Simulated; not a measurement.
# Li3Sb2Pt3: what a guessed cell relaxes into, part 2 of 2

Where does this trial cell of Li3Sb2Pt3 go when cell and atoms are let free?

DFT PBE, scalar-relativistic, plane waves, PAW. Earlier steps stand in the parts before.

**4. Relaxation on the finer mesh**

The end of the coarse run is made exact in the group found at a tolerance of 0.06 Å and reduced to its primitive cell.

Input file input.yaml:

```yaml
crystal:
  lattice:
    - [4.6547169138, 2.6874020632, 4.0860372154]
    - [-4.6547169138, 2.6874020632, 4.0860372154]
    - [0.0, -5.3748041264, 4.0860372154]
  atoms:
    - { symbol: Li, position: [0.5, 0.5, 0.0] }
    - { symbol: Li, position: [0.0, 0.5, 0.5] }
    - { symbol: Li, position: [0.5, 0.0, 0.5] }
    - { symbol: Sb, position: [0.7016823636, 0.7016823636, 0.7016823636] }
    - { symbol: Sb, position: [0.2983176364, 0.2983176364, 0.2983176364] }
    - { symbol: Pt, position: [0.5, 0.5, 0.5] }
    - { symbol: Pt, position: [0.0986782225, 0.0986782225, 0.0986782225] }
    - { symbol: Pt, position: [0.9013217775, 0.9013217775, 0.9013217775] }
basis:
  ecutwfc: 420
kpoints:
  mp_grid: { grid: [6, 6, 6] }
hamiltonian:
  xc: pbe
scf:
  occupations: { method: gaussian, width: 0.1 }
output:
  forces: true
  stress: true
  eigenvalues: true
  write_density: true
  write_potential: true
  elf: true
  volumetric_format: npy
relax:
  adjacent_minimum: "off"
  f_tol: 0.01
  max_steps: 80
  cell: { stress_tol: 0.05 }
```

Started as:

```
$ dft run input.yaml --threads 1 --pin off --max-ram 2560MiB --backend cpu --events-out ev --progress --plain --runs-dir out
```

Log:

```text
Warning: RAYON_NUM_THREADS=1 ignored (pool sized by the plan → 1); use --threads N
Engine: dft, x86_64-unknown-linux-gnu
Pseudopotentials: kind: paw
Pseudopotential: Li, paw, valence charge 3, recommended cutoff 420 eV (normal), Li.paw
Pseudopotential: Sb, paw, valence charge 15, recommended cutoff 420 eV (normal), Sb.paw
Pseudopotential: Pt, paw, valence charge 18, recommended cutoff 420 eV (normal), Pt.paw
Functional definition: PBE
  parameter kappa = 0.804
  parameter beta = 0.06672455060314922
  exchange = pbe_x(kappa = kappa, mu = beta*pi^2/3)
  correlation = pbe_c(beta = beta)
Crystal: 8 atoms, lattice volume = 306.676 Å³
Basis set: ecut = 420 eV, 6007 PW (Γ), exchange–correlation on 96×96×96 points (8 copies of the dense FFT grid, shifted against one another)
Bands: 56, of which v1, the nominal top of the filled ones, is band 47 counted from 1 (46 counted from 0)
Symmetry: 12 space group operations
Space group: R-3m (ITA 166), of the structure as read, at distance tolerance 6.7e-5 Å
k-points: 32 of 216
Non-local potential: Li, projectors of the file, l = 0: 3, l = 1: 2, l = 2: 1
Non-local potential: Sb, projectors of the file, l = 0: 2, l = 1: 2, l = 2: 2, l = 3: 2
Non-local potential: Pt, projectors of the file, l = 0: 3, l = 1: 2, l = 2: 2, l = 3: 1
PAW form: soft (Blöchl's): semilocal exchange-correlation on the pseudo side does not see the compensation charge
PAW one-centre angular grid: Li, 110 points (default); XC on 64 Gauss nodes
PAW one-centre angular grid: Sb, 590 points (default); XC on 64 Gauss nodes
PAW one-centre angular grid: Pt, 590 points (default); XC on 64 Gauss nodes
Initial density: superposition of atomic densities (neutral atoms: chi_scale 0, normalization atom), corrected by the library's trained network
Initial wavefunctions: pseudopotential atomic-orbital guess
Functional: x = pbe(κ = 0.804, μ = 0.2195149727645171), c = pbe(β = 0.06672455060314922)
SCF iter   1: F=—  HF=-51148.169684 eV  |F-HF|=—  |Δ(HF+E_count)|=         —  Δρ=8.78e-3  dr2=7.87e-1  ethr=1.77e-3  ⟨swp⟩=7.4  Hψ=7178  notcnv=0  defer=12
preconditioner: auto → LDOS  [metal: Δε(μ)=0.021 eV  Ē_g=5.571 eV  σ=0.100 eV  W_gap=0.12  n_scr=62 (ndim 8)  ℏωp=13.9 eV  f_vac=0.324  D(μ)=3.24/eV (n_scr^D=18)  β→1.0]
SCF iter   2: F=—  HF=-51148.129644 eV  |F-HF|=—  |Δ(HF+E_count)|=   4.00e-2  Δρ=8.49e-3  dr2=4.17e-1  ethr=8.46e-4  ⟨swp⟩=2.7  Hψ=2600  notcnv=0  defer=80
SCF iter   3: F=—  HF=-51148.108112 eV  |F-HF|=—  |Δ(HF+E_count)|=   2.15e-2  Δρ=3.13e-3  dr2=6.05e-2  ethr=4.49e-4  ⟨swp⟩=2.0  Hψ=2179  notcnv=0  defer=80
SCF iter   4: F=—  HF=-51148.104053 eV  |F-HF|=—  |Δ(HF+E_count)|=   4.06e-3  Δρ=5.34e-4  dr2=1.68e-3  ethr=6.51e-5  ⟨swp⟩=1.0  Hψ=2035  notcnv=0  defer=80
SCF iter   5: F=—  HF=-51148.104032 eV  |F-HF|=—  |Δ(HF+E_count)|=   2.09e-5  Δρ=1.26e-4  dr2=3.78e-5  ethr=1.80e-6  ⟨swp⟩=2.0  Hψ=2363  notcnv=0  defer=80
SCF iter   6: F=—  HF=-51148.103960 eV  |F-HF|=—  |Δ(HF+E_count)|=   7.14e-5  Δρ=3.09e-5  dr2=2.25e-6  ethr=4.06e-8  ⟨swp⟩=2.0  Hψ=2407  notcnv=0  defer=80
SCF iter   7: F=—  HF=-51148.103962 eV  |F-HF|=—  |Δ(HF+E_count)|=   1.93e-6  Δρ=8.91e-6  dr2=2.60e-7  ethr=2.42e-9  ⟨swp⟩=2.0  Hψ=2728  notcnv=0  defer=80
SCF iter   8: F=-51148.103962 eV  HF=-51148.103962 eV  |F-HF|=9.24e-10  |Δ(HF+E_count)|=   3.95e-8  Δρ=2.91e-6  dr2=2.68e-8  ethr=1.08e-10  ⟨swp⟩=16.8  Hψ=13880  notcnv=0
SCF 1 converged in 8 iterations: F = -51148.103962 eV  dr2 = 2.68e-8
relax step   1: F+E_penalty+E_count = -51148.10396221 eV  Δ(F+E_penalty+E_count) = +0.000e0 eV  max|allowed force component| = 1.664e-2 eV/Å  Δτ_max = 0.0000 Å  P = +0.037 GPa  Ω = 306.676 Å³  (8 SCF iters, dr2 threshold 1.00e-7 eV, accepted)
Crystal: 8 atoms, lattice volume = 307.162 Å³
Initial density: handed on by an earlier stage of this run
Initial wavefunctions: those handed on with the density
iter 1 solved again at ethr=2.04e-7 eV; its pass at ethr=3.10e-3 eV (dr2=1.90e-4 eV) is discarded
SCF iter   1: F=—  HF=-51148.104073 eV  |F-HF|=—  |Δ(HF+E_count)|=         —  Δρ=1.59e-4  dr2=2.08e-4  ethr=2.04e-7  ⟨swp⟩=2.0  Hψ=7516  notcnv=0
preconditioner: auto → LDOS  [metal: Δε(μ)=0.052 eV  Ē_g=5.492 eV  σ=0.100 eV  W_gap=0.29  n_scr=62 (ndim 8)  ℏωp=13.9 eV  f_vac=0.330  D(μ)=3.78/eV (n_scr^D=18)  β→1.0]
SCF iter   2: F=—  HF=-51148.104063 eV  |F-HF|=—  |Δ(HF+E_count)|=   9.93e-6  Δρ=1.09e-4  dr2=5.67e-5  ethr=2.04e-7  ⟨swp⟩=2.0  Hψ=2410  notcnv=0
SCF iter   3: F=—  HF=-51148.104059 eV  |F-HF|=—  |Δ(HF+E_count)|=   4.12e-6  Δρ=3.55e-5  dr2=6.79e-6  ethr=6.10e-8  ⟨swp⟩=2.0  Hψ=2803  notcnv=0
SCF iter   4: F=—  HF=-51148.103942 eV  |F-HF|=—  |Δ(HF+E_count)|=   1.17e-4  Δρ=6.44e-6  dr2=1.69e-7  ethr=7.30e-9  ⟨swp⟩=2.0  Hψ=2386  notcnv=0
SCF iter   5: F=—  HF=-51148.103942 eV  |F-HF|=—  |Δ(HF+E_count)|=   7.60e-9  Δρ=2.59e-6  dr2=3.02e-8  ethr=1.86e-11  ⟨swp⟩=9.9  Hψ=11819  notcnv=0
SCF iter   6: F=-51148.103942 eV  HF=-51148.103942 eV  |F-HF|=2.26e-9  |Δ(HF+E_count)|=   4.25e-9  Δρ=9.31e-7  dr2=4.36e-9  ethr=1.86e-11  ⟨swp⟩=8.0  Hψ=9880  notcnv=0
SCF 2 converged in 6 iterations: F = -51148.103942 eV  dr2 = 4.36e-9
relax step   2: F+E_penalty+E_count = -51148.10394202 eV  Δ(F+E_penalty+E_count) = +2.019e-5 eV  max|allowed force component| = 1.332e-2 eV/Å  Δτ_max = 0.0011 Å  P = -0.010 GPa  Ω = 307.162 Å³  energy of the carried Pulay correction = -6.459e-5 eV  (6 SCF iters, dr2 threshold 1.73e-8 eV, accepted)
Crystal: 8 atoms, lattice volume = 307.213 Å³
iter 1 solved again at ethr=1.60e-8 eV; its pass at ethr=3.10e-3 eV (dr2=1.49e-5 eV) is discarded
SCF iter   1: F=—  HF=-51148.104064 eV  |F-HF|=—  |Δ(HF+E_count)|=         —  Δρ=4.93e-5  dr2=1.48e-5  ethr=1.60e-8  ⟨swp⟩=2.5  Hψ=7532  notcnv=0
preconditioner: auto → LDOS  [metal: Δε(μ)=0.053 eV  Ē_g=5.492 eV  σ=0.100 eV  W_gap=0.29  n_scr=62 (ndim 8)  ℏωp=13.9 eV  f_vac=0.330  D(μ)=3.78/eV (n_scr^D=18)  β→1.0]
SCF iter   2: F=—  HF=-51148.104057 eV  |F-HF|=—  |Δ(HF+E_count)|=   6.93e-6  Δρ=4.27e-5  dr2=8.75e-6  ethr=1.59e-8  ⟨swp⟩=2.0  Hψ=2803  notcnv=0
SCF iter   3: F=—  HF=-51148.103954 eV  |F-HF|=—  |Δ(HF+E_count)|=   1.03e-4  Δρ=1.42e-5  dr2=1.02e-6  ethr=9.41e-9  ⟨swp⟩=2.8  Hψ=3003  notcnv=0
SCF iter   4: F=—  HF=-51148.103954 eV  |F-HF|=—  |Δ(HF+E_count)|=   8.89e-8  Δρ=2.49e-6  dr2=2.63e-8  ethr=1.10e-9  ⟨swp⟩=1.9  Hψ=1831  notcnv=0
SCF iter   5: F=-51148.103954 eV  HF=-51148.103954 eV  |F-HF|=4.44e-10  |Δ(HF+E_count)|=  5.82e-10  Δρ=5.35e-7  dr2=8.42e-10  ethr=1.19e-11  ⟨swp⟩=8.8  Hψ=10731  notcnv=0
SCF 3 converged in 5 iterations: F = -51148.103954 eV  dr2 = 8.42e-10
relax step   3: F+E_penalty+E_count = -51148.10395406 eV  Δ(F+E_penalty+E_count) = -1.203e-5 eV  max|allowed force component| = 1.343e-3 eV/Å  Δτ_max = 0.0005 Å  P = +0.001 GPa  Ω = 307.213 Å³  energy of the carried Pulay correction = -7.141e-5 eV  (5 SCF iters, dr2 threshold 1.11e-8 eV, accepted)
Initial wavefunctions: pseudopotential atomic-orbital guess (no wavefunctions were taken with the density)
iter 1 solved again at ethr=4.08e-7 eV; its pass at ethr=3.10e-3 eV (dr2=3.80e-4 eV) is discarded
SCF iter   1: F=—  HF=-51148.104054 eV  |F-HF|=—  |Δ(HF+E_count)|=         —  Δρ=1.54e-5  dr2=2.43e-8  ethr=4.08e-7  ⟨swp⟩=3.0  Hψ=11682  notcnv=0
eigensolver tolerance schedule: the retry pair's looser diagonalisation over-reported the residual by 15622.64 of it (diagonalisation noise at an unbounded share of the residual, at the tolerance the schedule requests for it); recorded, not acted on — ethr = c·dr2/N_el stays at c = 1.0e-1
preconditioner: auto → LDOS  [metal: Δε(μ)=0.053 eV  Ē_g=5.491 eV  σ=0.100 eV  W_gap=0.29  n_scr=62 (ndim 8)  ℏωp=13.9 eV  f_vac=0.330  D(μ)=3.78/eV (n_scr^D=18)  β→1.0]
SCF iter   2: F=—  HF=-51148.104020 eV  |F-HF|=—  |Δ(HF+E_count)|=   3.45e-5  Δρ=2.64e-6  dr2=2.13e-8  ethr=2.61e-11  ⟨swp⟩=4.0  Hψ=4644  notcnv=0
SCF iter   3: F=—  HF=-51148.104020 eV  |F-HF|=—  |Δ(HF+E_count)|=   2.83e-7  Δρ=1.22e-6  dr2=2.55e-9  ethr=2.29e-11  ⟨swp⟩=2.1  Hψ=3185  notcnv=0
SCF iter   4: F=—  HF=-51148.104020 eV  |F-HF|=—  |Δ(HF+E_count)|=   2.65e-7  Δρ=4.96e-7  dr2=1.03e-9  ethr=2.74e-12  ⟨swp⟩=2.0  Hψ=3089  notcnv=0
SCF iter   5: F=-51148.104020 eV  HF=-51148.104020 eV  |F-HF|=4.37e-11  |Δ(HF+E_count)|=   1.28e-8  Δρ=1.22e-7  dr2=7.15e-11  ethr=1.00e-12  ⟨swp⟩=7.9  Hψ=10304  notcnv=0
SCF 4 converged in 5 iterations: F = -51148.104020 eV  dr2 = 7.15e-11
relax step   4: F+E_penalty+E_count = -51148.10401987 eV  Δ(F+E_penalty+E_count) = -6.581e-5 eV  max|allowed force component| = 1.343e-3 eV/Å  Δτ_max = 0.0000 Å  P = +0.001 GPa  Ω = 307.213 Å³  stress off target by 4.73e-3 GPa  SCF on the basis re-selected at this cell (its energy is not comparable with the rows above)  (5 SCF iters)
basis re-selected at this cell: Δ(F+E_penalty+E_count) = -6.581e-5 eV, ΔP = -0.000 GPa vs the last step (what re-selecting the basis moved, of the pressure what is left beyond the Pulay correction that the steps carried, after the strain that the cell walked since its last selection, with what the two solves' SCF thresholds leave and, on support functions, any second-order correction that the steps lacked; it is no measure of the basis error at this ecutwfc). This SCF's stress stands 4.73e-3 GPa from its target on what of the cell is left free (relax.cell.stress_tol is 5.00e-2 GPa) and its largest allowed force component is 1.34e-3 eV/Å (relax.f_tol is 1.00e-2 eV/Å): within both
SCF converged after 5 iterations
Free energy (F): -51148.104020 eV
Harris-Foulkes:  -51148.104020 eV  (|F-HF|=4.37e-11)
Internal energy: -51148.085109 eV  (E = F + TS)
E sigma→0 (E₀):  -51148.094564 eV
Entropy (-TS):   -0.018911 eV (-2.364 meV/atom)
Fermi energy:    2.948334 eV
--- Per-component energies (eV) ---
  E_band       = -2189.961948
  E_kinetic    = 2391.558095
  E_local      = -16271.782508  (includes V_loc(G=0)·N_el)
  E_nonlocal   = 1232.112051
  E_hartree    = 6748.046150
  E_xc         = -1087.097673
  E_vxc        = -1131.841505  (∫ρ·V_xc dr)
  E_paw        = -37582.837784  (= ΣΔE_a)
  E_vpaw       = -1906.100515  (= ΣTr[D̂ρ^β])
  E_aug_tail   = 0.000645  (compensation charges beyond the density's cutoff)
  E_ewald      = -6578.084085
  E_smearing   = -0.018911  (= −TS)
  E_closure    = -0.000000  (closes the sum)
  Σ components = -51148.104020   (vs F -51148.104020, Δ=0.00e0)
--- Forces (eV/Å), atoms counted from 1 ---
  atom   1  Li    -0.00000000     0.00000000     0.00000000
  atom   2  Li    -0.00000000    -0.00000000     0.00000000
  atom   3  Li     0.00000000     0.00000000     0.00000000
  atom   4  Sb     0.00000000    -0.00000000    -0.00134316
  atom   5  Sb    -0.00000000     0.00000000     0.00134316
  atom   6  Pt     0.00000000     0.00000000     0.00000000
  atom   7  Pt    -0.00000000     0.00000000     0.00036165
  atom   8  Pt     0.00000000    -0.00000000    -0.00036165
  max |Σ_I F_I| component: 2.54e-17 eV/Å
--- Stress (GPa, compression-positive) ---
       -0.001220      -0.000000       0.000000
       -0.000000      -0.001220       0.000000
        0.000000      -0.000000       0.004733
  P = ⅓ Tr σ = 0.0008 GPa (0.008 kbar)
--- Band table (eV; the first three rows and the last of 32) ---
  k-point 0: bands = ["-94.3832", "-93.9980", "-93.9604", "-49.1593", "-49.0663", "-48.5645", "-48.3752", "-48.3752", "-47.9642", "-47.9642", "-47.9108", "-47.9108", "-43.9778", "-43.9777", "-43.9777", "-25.4962", "-25.4726", "-25.4424", "-25.4424", "-25.4420", "-25.4420", "-25.3985", "-25.3985", "-25.3969", "-25.3969", "-6.6514", "-5.9826", "-2.6308", "-0.1651", "-0.1651", "-0.1161", "-0.1161", "0.4374", "0.4850", "1.5369", "1.5369", "1.5582", "1.6630", "1.6630", "1.8649", "1.8649", "2.0343", "2.0530", "2.0530", "2.3629", "2.3629", "2.6327", "3.6929", "3.6929", "5.0283", "5.0283", "7.0126", "7.4709", "7.4709", "7.8085", "8.2288"]
  k-point 1: bands = ["-94.3832", "-93.9980", "-93.9604", "-49.1593", "-49.0663", "-48.5645", "-48.3752", "-48.3752", "-47.9642", "-47.9642", "-47.9108", "-47.9108", "-43.9778", "-43.9777", "-43.9777", "-25.4960", "-25.4729", "-25.4424", "-25.4424", "-25.4420", "-25.4420", "-25.3986", "-25.3985", "-25.3969", "-25.3969", "-6.6302", "-6.0198", "-2.5045", "-0.2822", "-0.2572", "-0.2057", "0.0171", "0.0461", "0.8512", "1.3671", "1.4045", "1.5571", "1.5738", "1.5878", "1.8548", "1.8588", "2.1821", "2.2984", "2.3655", "2.3695", "2.4125", "2.6615", "3.5062", "3.6134", "5.1242", "5.3811", "6.8334", "6.9934", "7.0961", "7.6686", "8.0708"]
  k-point 2: bands = ["-94.3832", "-93.9980", "-93.9604", "-49.1593", "-49.0663", "-48.5645", "-48.3752", "-48.3752", "-47.9642", "-47.9642", "-47.9108", "-47.9108", "-43.9777", "-43.9777", "-43.9777", "-25.4954", "-25.4734", "-25.4424", "-25.4423", "-25.4421", "-25.4420", "-25.3986", "-25.3986", "-25.3969", "-25.3969", "-6.5794", "-6.1012", "-2.1484", "-0.9376", "-0.3675", "-0.3254", "0.2038", "0.2494", "0.9119", "1.1181", "1.1269", "1.5324", "1.5581", "1.5728", "1.8396", "1.8731", "2.3555", "2.3798", "2.4996", "2.5901", "2.6792", "3.0938", "3.2011", "3.3963", "5.3579", "6.0224", "6.1946", "6.6105", "6.7692", "7.7473", "7.7521"]
  k-point 31: bands = ["-94.3832", "-93.9980", "-93.9604", "-49.1593", "-49.0663", "-48.5645", "-48.3752", "-48.3752", "-47.9642", "-47.9642", "-47.9108", "-47.9108", "-43.9777", "-43.9777", "-43.9777", "-25.4953", "-25.4736", "-25.4424", "-25.4424", "-25.4419", "-25.4419", "-25.3986", "-25.3986", "-25.3968", "-25.3968", "-6.5524", "-6.1185", "-1.6736", "-1.6286", "-0.3477", "-0.3477", "0.3190", "0.3190", "0.8413", "0.8413", "1.1446", "1.5391", "1.5391", "1.5968", "1.8844", "1.8844", "2.2932", "2.3617", "2.3617", "2.7633", "2.7633", "2.9129", "2.9129", "3.4965", "5.8580", "6.3118", "6.3118", "7.4185", "7.4185", "7.6037", "8.5191"]
--- Relaxed structure (3 steps of the walk, 3 accepted, 1 SCFs on fresh bases) ---
  F+E_penalty+E_count = -51148.10401987 eV   max|allowed force component| = 1.343e-3 eV/Å   (the final SCF, on the basis selected at the relaxed cell)
  cell:  # Å, volume = 307.2128 Å³
    - [4.658042727462156, 2.6893222225970543, 4.087349310222868]
    - [-4.658042727462156, 2.6893222225970543, 4.087349310222868]
    - [5.424786163882634e-19, -5.378644445194109, 4.087349310222868]
  atoms:
    - { symbol: Li, position: [0.5, 0.5, 0.0] }
    - { symbol: Li, position: [0.0, 0.5, 0.5] }
    - { symbol: Li, position: [0.5, 0.0, 0.5] }
    - { symbol: Sb, position: [0.7017330852496322, 0.7017330852496322, 0.7017330852496322] }
    - { symbol: Sb, position: [0.29826691475036815, 0.29826691475036815, 0.29826691475036815] }
    - { symbol: Pt, position: [0.5, 0.5, 0.5] }
    - { symbol: Pt, position: [0.09868213714640028, 0.09868213714640028, 0.09868213714640028] }
    - { symbol: Pt, position: [0.9013178628535998, 0.9013178628535998, 0.9013178628535998] }
```

Wall time 2 min (1 thread of Intel Xeon at 2.70GHz, shared host); peak memory 0.79 GiB.

Step by step:

| step | energy from step 1 (eV/cell) | largest force component (eV/Å) | pressure (GPa) | volume (Å³) |
| --- | --- | --- | --- | --- |
| 1 | 0.0000 | 0.0166 | 0.04 | 306.68 |
| 2 | 0.0000 | 0.0133 | -0.01 | 307.16 |
| 3 | 0.0000 | 0.0013 | 0.00 | 307.21 |
| 4 | -0.0001 | 0.0013 | 0.00 | 307.21 |

Step 1 is the start. Step 4 repeats the geometry before it on a plane-wave basis chosen anew for that cell, so its energy need not be comparable with the rows above.

Lengths and angles in the start's conventional setting:

|  | before | after | change |
| --- | --- | --- | --- |
| a (Å) | 9.309 | 9.316 | +0.1 % |
| b (Å) | 9.309 | 9.316 | +0.1 % |
| c (Å) | 12.258 | 12.262 | 0.0 % |
| volume (Å³/atom) | 38.33 | 38.40 | +0.2 % |
| shortest distance (Å) | 2.419 | 2.420 | 0.0 % |
| space group (0.01 Å) | R-3m | R-3m | same |

The run keeps the 12 symmetry operations of the start, so it could not have lowered the symmetry.

The maps below are laid out on this run's own conventional cell (a, b, c = 9.316, 9.316, 12.262 Å).

Density in a lattice plane of the grid's cell (edges 9.32 and 12.26 Å, at 0.000 of the third edge), which holds Li and Sb and Pt.

Values in e/Å³, 12 rows by 10 columns:
```
11.12  1.19  0.04  0.01  0.01  0.02  0.01  0.01  0.04  1.19
 2.14  0.34  0.03  0.01  0.01  0.01  0.01  0.01  0.03  0.34
 3.87  0.42  0.05  0.01  0.01  0.01  0.01  0.01  0.05  0.42
 8.37  0.52  0.06  0.01  0.01  0.01  0.01  0.01  0.06  0.52
 0.92  0.26  0.04  0.01  0.01  0.01  0.01  0.01  0.04  0.26
12.04  1.34  0.04  0.01  0.01  0.01  0.01  0.01  0.04  1.34
 0.92  0.26  0.04  0.01  0.01  0.01  0.01  0.01  0.04  0.26
 8.37  0.52  0.06  0.01  0.01  0.01  0.01  0.01  0.06  0.52
 3.87  0.42  0.05  0.01  0.01  0.01  0.01  0.01  0.05  0.42
 2.14  0.34  0.03  0.01  0.01  0.01  0.01  0.01  0.03  0.34
11.12  1.19  0.04  0.01  0.01  0.02  0.01  0.01  0.04  1.19
 0.70  0.22  0.02  0.01  0.02  9.44  0.02  0.01  0.02  0.22
```
Columns run along the first of these edges and rows up along the second, over one cell in 10 and 12 even steps from the bottom left corner. Atoms in the plane (fractional): Li at (0.50, 0.00), Sb at (0.00, 0.70), Sb at (1.00, 0.30), Pt at (1.00, 0.50), Pt at (1.00, 0.10), Pt at (1.00, 0.90).

ELF in the same plane.

Ten even steps from ' ' (0.00) to '@' (1.00):
```
**==::::..        --        ..::::==
****==--..                  ..--==**
**==--::..                  ..::--==
----==--..                  ..--==--
..::==++--                  --++==::
    ==**==                  ==**==  
..::++**--                  --**++::
----==--::                  ::--==--
**==----..                  ..----==
****==--::                  ::--==**
**==----..                  ..----==
----==--::                  ::--==--
..::++**--                  --**++::
    ==**==                  ==**==  
..::==++--                  --++==::
----==--..                  ..--==--
**==--::..                  ..::--==
****==--..                  ..--==**
**==::::..        --        ..::::==
::--::..        **@@**        ..::--
```
Columns run along the first of these edges and rows up along the second, over one cell in 18 and 20 even steps from the bottom left corner. Atoms in the plane (fractional): Li at (0.50, 0.00), Sb at (0.00, 0.70), Sb at (1.00, 0.30), Pt at (1.00, 0.50), Pt at (1.00, 0.10), Pt at (1.00, 0.90).

Both are smooth fields of the valence electrons: close to the nuclei they are not physical.

Maxima of ELF outside the ion cores: 0.74 on the Li–Sb line, 1.4 Å from Li.

**5. Summary of results**

The summary covers parts 1 to 2. Changes of volume or cell count from the first structure of part 1.

| quantity | value |
| --- | --- |
| symmetry at the end (tolerance 0.05 Å) | space group R-3m (No. 166) |
| conventional cell | a = 9.316 Å, b = 9.316 Å, c = 12.262 Å, α = 90.00°, β = 90.00°, γ = 120.00° |
| volume | 38.40 Å³/atom |
| energy over the elements | +0.50 eV/atom |
| gap on the mesh | none (metal) |

The space group R-3m (No. 166) is kept, and the volume per atom grows by 100.1 % from the first guess. The formation energy is positive, so the separate elements lie lower. No finished test with a distortion of lower symmetry is shown, so the end may be a saddle point. Spin-orbit coupling is left out for Pt, Sb. Where forces pass 15 eV/Å atoms stand far too close, the PAW spheres overlap strongly and those numbers are rough.
